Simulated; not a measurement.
# CH5NSeSi: single point in a Gaussian basis, by script

Wanted for CH5NSeSi: a single point in a Gaussian basis. SMILES: NC1[SiH2][Se]1.

Program: an electronic-structure code, driven from Python. Level of theory: wB97X-V/def2-SVP. These are calculated values, not measurements.

### Step 1. The structure

Bond lengths: N1–C2 1.415 Å, C2–Si3 1.813 Å, C2–Se4 1.875 Å, Si3–Se4 2.268 Å, N1–H5 1.107 Å, N1–H6 1.029 Å, C2–H7 1.134 Å, Si3–H8 1.520 Å, Si3–H9 1.500 Å. Angles (14 of 16 angles, heavy atoms first): N1–C2–Si3 110.6°, N1–C2–Se4 114.9°, Si3–C2–Se4 75.9°, C2–Si3–Se4 53.3°, C2–Se4–Si3 50.8°, N1–C2–H7 116.0°, Si3–C2–H7 117.4°, Se4–C2–H7 115.7°, C2–N1–H5 105.5°, C2–N1–H6 112.2°, C2–Si3–H8 113.3°, C2–Si3–H9 115.1°, Se4–Si3–H8 112.2°, Se4–Si3–H9 116.5°.

The script reads ch5nsesi.xyz:

```xyz
9

N    -0.58070    1.09690    0.53830
C     0.07390    0.32150   -0.44780
Si    0.34160   -1.37080    0.14350
Se   -1.06150   -0.72040   -1.51610
H    -1.02500    1.95330   -0.00480
H     0.08280    1.53930    1.18860
H     0.93250    0.82700   -0.98920
H     1.61450   -2.00280   -0.39590
H    -0.28970   -1.69040    1.46620
```

### Step 2. The script

Contents of ch5nsesi_energy.py:

```python
"""Electronic structure of the CH5NSeSi molecule."""

import dft
import numpy as np

BASIS_SET = "def2-SVP"


def main() -> None:
    molecule = dft.Crystal.molecule_from_extxyz("ch5nsesi.xyz")

    calculation = (
        molecule.calculation()
        .basis(gaussian=BASIS_SET)
        .functional(dft.LibraryFunctional("wB97X-V"))
        .forces()
    )
    trace = []
    outcome = calculation.session().plan().execute(on_event=trace.append)
    r = outcome.report
    for event in trace:
        if event["event"] == "mean_field_evaluation" and event["data"]["evaluation"] <= 25:
            print("pass {evaluation:3d}  E = {energy_ev:.6f} eV  gradient {gradient_ev:.1e}".format(**event["data"]))

    print(f"E = {r['free_energy_ev']:.6f} eV = {r['free_energy_ev'] / 27.211386246:.7f} Ha")
    print("converged:", r["converged"], " doubts:", r["published_state_doubts"] or "none")

    symbols = [site.symbol for site in molecule.cartesian_sites]
    print("forces (eV/A)")
    for symbol, f in zip(symbols, r["forces_ev_ang"]):
        print(f"  {symbol:2s} {f[0]:9.4f} {f[1]:9.4f} {f[2]:9.4f}")

    charges = r["charge_distribution"]
    dipole = np.array(charges["dipole_moment_e_ang"]) * 4.803205
    print("dipole (D): {:.3f} {:.3f} {:.3f}, length {:.3f}".format(*dipole, np.linalg.norm(dipole)))
    print("atom  Mulliken   Lowdin")
    for symbol, m, l in zip(symbols, charges["mulliken_charges_e"], charges["lowdin_charges_e"]):
        print(f"{symbol:4s} {m:9.3f} {l:8.3f}")


if __name__ == "__main__":
    main()
```

### Step 3. Launch

Launch:

```bash
python ch5nsesi_energy.py
```

What it wrote:

```text
pass   1  E = -75811.397790 eV  gradient 3.5e+01
pass   2  E = -75812.116693 eV  gradient 3.1e+01
pass   3  E = -75814.180597 eV  gradient 2.3e+00
pass   4  E = -75814.197073 eV  gradient 9.5e-01
pass   5  E = -75814.199887 eV  gradient 4.0e-01
pass   6  E = -75814.254928 eV  gradient 4.5e-01
pass   7  E = -75814.255453 eV  gradient 6.7e-02
pass   8  E = -75814.255492 eV  gradient 2.2e-02
pass   9  E = -75814.255497 eV  gradient 9.7e-03
pass  10  E = -75814.255497 eV  gradient 9.7e-03
pass  11  E = -75814.255498 eV  gradient 3.2e-03
pass  12  E = -75814.255498 eV  gradient 1.2e-03
pass  13  E = -75814.255498 eV  gradient 3.1e-04
pass  14  E = -75814.255498 eV  gradient 3.1e-04
pass  15  E = -75814.255498 eV  gradient 9.1e-05
pass  16  E = -75814.255498 eV  gradient 2.3e-05
pass  17  E = -75814.255498 eV  gradient 1.0e-05
pass  18  E = -75814.255498 eV  gradient 1.0e-05
E = -75814.255496 eV = -2786.1225007 Ha
converged: True  doubts: none
forces (eV/A)
  N    -1.9505    3.7593   -0.7875
  C     2.8321    1.7835    0.4148
  Si    0.1657   -1.1638   -0.5747
  Se   -0.9125   -1.3940   -0.8801
  H     0.8240   -2.0010    1.6852
  H    -0.0458   -0.2877   -0.2283
  H    -0.7547   -0.4379    0.0919
  H    -0.5749   -0.0848    0.5940
  H     0.4167   -0.1737   -0.3153
dipole (D): 2.092 0.993 1.360, length 2.686
atom  Mulliken   Lowdin
N       -0.194    0.073
C       -0.228   -0.297
Si       0.386    0.218
Se      -0.171    0.091
H        0.115    0.035
H        0.106   -0.000
H        0.067   -0.005
H       -0.050   -0.063
H       -0.031   -0.051
```

Run time: 18 s. Hardware: 1 thread of Arm Neoverse V1, shared host; peak memory 0.37 GiB.

### Step 4. What the engine kept of the run

From the engine's report, whether the script printed it or not:

```
             item         value
SCF cycles in all            18
         orbitals           103
total energy (eV)  -75814.25550
```

### Step 5. Outcome

| quantity | value |
| --- | --- |
| total energy | -75814.2555 eV |
| largest force | 4.308 eV/Å |
| dipole moment | 2.69 D |

Forces reach 4.31 eV/Å, so the atoms aren't at rest. Caveats:
- The geometry is a force-field or estimated start, not a minimum of this method, and the basis set is short of its limit.
- The Löwdin charges here are taken after orthogonalising the functions within each atom; they differ from plain Löwdin charges, and their signs can be unphysical.
- Early passes use coarser integrals and grids, so their energies can't be compared with the last.
